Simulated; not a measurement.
# SrCrS4: candidate structures, part 2 of 2

Which of 2 starting structures gives the lowest energy for SrCrS4? Each is relaxed alike.

DFT PBE, scalar-relativistic, plane waves, PAW. Earlier steps stand in the parts before.

## (5) Probe: one point at the start (candidate B)


Contents of input.yaml:

```yaml
crystal:
  lattice:
    - [0.0, 3.9294071037, 3.9294071037]
    - [3.9294071037, 0.0, 3.9294071037]
    - [3.9294071037, 3.9294071037, 0.0]
  atoms:
    - { symbol: Sr, position: [0.0, 0.0, 0.0] }
    - { symbol: Cr, position: [0.75, 0.75, 0.75], spin: 3.0 }
    - { symbol: S, position: [0.375, 0.875, 0.375] }
    - { symbol: S, position: [0.375, 0.375, 0.875] }
    - { symbol: S, position: [0.375, 0.375, 0.375] }
    - { symbol: S, position: [0.875, 0.375, 0.375] }
basis:
  ecutwfc: 420
kpoints:
  mp_grid: { grid: [4, 4, 4] }
hamiltonian:
  xc: pbe
scf:
  occupations: { method: gaussian, width: 0.1 }
  lower_state_search: "off"
output:
  forces: true
  stress: true
  eigenvalues: true
  populations: true
magnetization:
  spin_polarized: true
```

Run with:

```bash
> dft run input.yaml --threads 1 --pin off --max-ram 2560MiB --backend cpu --events-out ev --progress --plain --runs-dir out
```

The log of the run (excerpt; [...] marks lines left out):

```text
Warning: RAYON_NUM_THREADS=1 ignored (pool sized by the plan → 1); use --threads N
[...]
Pseudopotentials: kind: paw
Pseudopotential: Sr, paw, valence charge 10, recommended cutoff 420 eV (normal), Sr.paw
Pseudopotential: Cr, paw, valence charge 14, recommended cutoff 420 eV (normal), Cr.paw
Pseudopotential: S, paw, valence charge 6, recommended cutoff 420 eV (normal), S.paw
Functional definition: PBE
[...]
Crystal: 6 atoms, lattice volume = 121.342 Å³
Basis set: ecut = 420 eV, 2421 PW (Γ), exchange–correlation on 80×80×80 points (8 copies of the dense FFT grid, shifted against one another)
Bands: 32, of which v1, the nominal top of the filled ones, is band 24 counted from 1 (23 counted from 0)
Symmetry: 24 space group operations
Space group: F-43m (ITA 216), of the structure as read, at distance tolerance 5.0e-5 Å
[...]
Entropy (-TS):   -0.028320 eV (-4.720 meV/atom)
Fermi energy:    8.933847 eV
[...]
--- Forces (eV/Å), atoms counted from 1 ---
  atom   1  Sr     0.00000000    -0.00000000    -0.00000000
  atom   2  Cr    -0.00000000    -0.00000000    -0.00000000
  atom   3  S     -0.07553043     0.07553043    -0.07553043
  atom   4  S     -0.07553043    -0.07553043     0.07553043
  atom   5  S      0.07553043     0.07553043     0.07553043
  atom   6  S      0.07553043    -0.07553043    -0.07553043
[...]
--- Stress (GPa, compression-positive) ---
        0.988149      -0.000000       0.000000
       -0.000000       0.988149      -0.000000
        0.000000      -0.000000       0.988149
  P = ⅓ Tr σ = 0.9881 GPa (9.881 kbar)
--- Band table (eV; the first three rows and the last of 16) ---
[...]
--- Löwdin populations: 6 sites ---
  site symbol       q [e]    m [muB]
     0     Sr      8.3723     0.0469
     1     Cr     13.4904     4.7732
     2      S      6.3891    -0.0184
     3      S      6.3891    -0.0184
     4      S      6.3891    -0.0184
     5      S      6.3891    -0.0184
  spilling = 0.012105 (of n_electrons = 48.000000)
```

Wall time 9.5 s (1 thread of Arm Neoverse V1, shared host); peak memory 0.37 GiB.

Per atom:

```tsv
atom	moment in the atom's sphere (μB)	Löwdin electrons
Sr1	0.06	8.37
Cr2	4.44	13.49
S3	-0.02	6.39
S4	-0.02	6.39
S5	-0.02	6.39
S6	-0.02	6.39
```

The Löwdin counts miss 0.58 of the 48 electrons, which the atomic orbitals do not span, so they are no charges.

The probe gives pressure 1.0 GPa, largest force 0.13 eV/Å, gap on this mesh none (metal). By this gap the next run takes a mesh of 8×8×8.

## (6) Relaxing cell and atoms (candidate B)

Edit input.yaml of step 5 so:

```diff
@@ -7,3 +7,3 @@
     - { symbol: Sr, position: [0.0, 0.0, 0.0] }
-    - { symbol: Cr, position: [0.75, 0.75, 0.75], spin: 3.0 }
+    - { symbol: Cr, position: [0.75, 0.75, 0.75], spin: 4.88 }
     - { symbol: S, position: [0.375, 0.875, 0.375] }
@@ -15,3 +15,3 @@
 kpoints:
-  mp_grid: { grid: [4, 4, 4] }
+  mp_grid: { grid: [8, 8, 8] }
 hamiltonian:
@@ -20,3 +20,2 @@
   occupations: { method: gaussian, width: 0.1 }
-  lower_state_search: "off"
 output:
@@ -28 +27,6 @@
   spin_polarized: true
+relax:
+  adjacent_minimum: "off"
+  f_tol: 0.01
+  max_steps: 80
+  cell: { stress_tol: 0.05 }
```

Run with:

```bash
> dft run input.yaml --threads 1 --pin off --max-ram 2560MiB --backend cpu --events-out ev --progress --plain --runs-dir out
```

The log of the run (excerpt; [...] marks lines left out):

```text
Warning: RAYON_NUM_THREADS=1 ignored (pool sized by the plan → 1); use --threads N
[...]
[... 5 set-up lines as earlier in the session ...]
[...]
Crystal: 6 atoms, lattice volume = 121.342 Å³
Basis set: ecut = 420 eV, 2421 PW (Γ), exchange–correlation on 80×80×80 points (8 copies of the dense FFT grid, shifted against one another)
Bands: 33, of which v1, the nominal top of the filled ones, is band 24 counted from 1 (23 counted from 0)
[... 2 set-up lines as earlier in the session ...]
[...]
  cell:  # Å, volume = 121.9972 Å³
    - [-5.6049092361851485e-34, 3.9364674432597124, 3.9364674432597124]
    - [3.9364674432597124, -4.5348811092770754e-33, 3.9364674432597124]
    - [3.9364674432597124, 3.9364674432597124, -4.993464592237678e-33]
  atoms:
    - { symbol: Sr, position: [7.357867782577824e-20, 3.6789338912889466e-20, -7.35786778257783e-20] }
    - { symbol: Cr, position: [0.75, 0.75, 0.75] }
    - { symbol: S, position: [0.3758275158908912, 0.8725174523273262, 0.37582751589089125] }
    - { symbol: S, position: [0.3758275158908912, 0.3758275158908912, 0.8725174523273262] }
    - { symbol: S, position: [0.3758275158908912, 0.3758275158908912, 0.3758275158908912] }
    - { symbol: S, position: [0.8725174523273262, 0.3758275158908912, 0.37582751589089125] }
--- Löwdin populations: 6 sites ---
  site symbol       q [e]    m [muB]
     0     Sr      8.3773     0.0508
     1     Cr     13.5204     4.8335
     2      S      6.3803     0.0164
     3      S      6.3803     0.0164
     4      S      6.3803     0.0164
     5      S      6.3803     0.0164
  spilling = 0.012108 (of n_electrons = 48.000000)
```

It took 93 s on 1 thread of Arm Neoverse V1, shared host; peak memory 0.49 GiB.

Relaxation path:

| step | energy from step 1 (eV/cell) | largest force component (eV/Å) | pressure (GPa) | volume (Å³) |
| --- | --- | --- | --- | --- |
| 1 | 0.0000 | 0.0775 | 0.28 | 121.34 |
| 2 | -0.0034 | 0.0007 | -0.05 | 122.00 |
| 3 | -0.0035 | 0.0007 | -0.05 | 122.00 |

Step 1 is the start. Step 3 repeats the geometry before it on a plane-wave basis chosen anew for that cell, so its energy need not be comparable with the rows above.

Lengths and angles in the start's conventional setting:

|  | before | after | change |
| --- | --- | --- | --- |
| a (Å) | 7.859 | 7.873 | +0.2 % |
| b (Å) | 7.859 | 7.873 | +0.2 % |
| c (Å) | 7.859 | 7.873 | +0.2 % |
| volume (Å³/atom) | 20.22 | 20.33 | +0.5 % |
| shortest distance (Å) | 2.779 | 2.765 | -0.5 % |
| space group (0.01 Å) | F-43m | F-43m | same |

The run keeps the 24 symmetry operations of the start, so it could not have lowered the symmetry.

Site by site:

```tsv
atom	moment in the atom's sphere (μB)	Löwdin electrons
Sr1	0.07	8.38
Cr2	4.49	13.52
S3	0.01	6.38
S4	0.01	6.38
S5	0.01	6.38
S6	0.01	6.38
```

The Löwdin counts miss 0.58 of the 48 electrons, which the atomic orbitals do not span, so they are no charges.

## (7) Ranking

This closing draws on all 2 parts.

Formation energies count from the elements, computed with the same settings in runs not shown here.

```
candidate                          start  space group at the end  atoms  volume (Å³/atom)  energy above the lowest (meV/atom)  gap on the mesh (eV)  formation energy (eV/atom)  largest moment (μB)
        B  MgInCu4 type (F-43m, No. 216)                   F-43m      6             20.33                                 0.0                  0.00                      +0.253                 4.49
        A  HoCdCu4 type (F-43m, No. 216)                   F-43m      6             20.31                                 0.0                  0.00                      +0.253                 4.49
```

What this shows: B and A end within 0.1 meV/atom of each other in the same space group, most likely the same structure. Other structures, not tried here, may lie lower. The lowest formation energy here, +0.25 eV/atom, is positive, so the elements lie lower than the structures tried; another structure of the compound can lie lower.
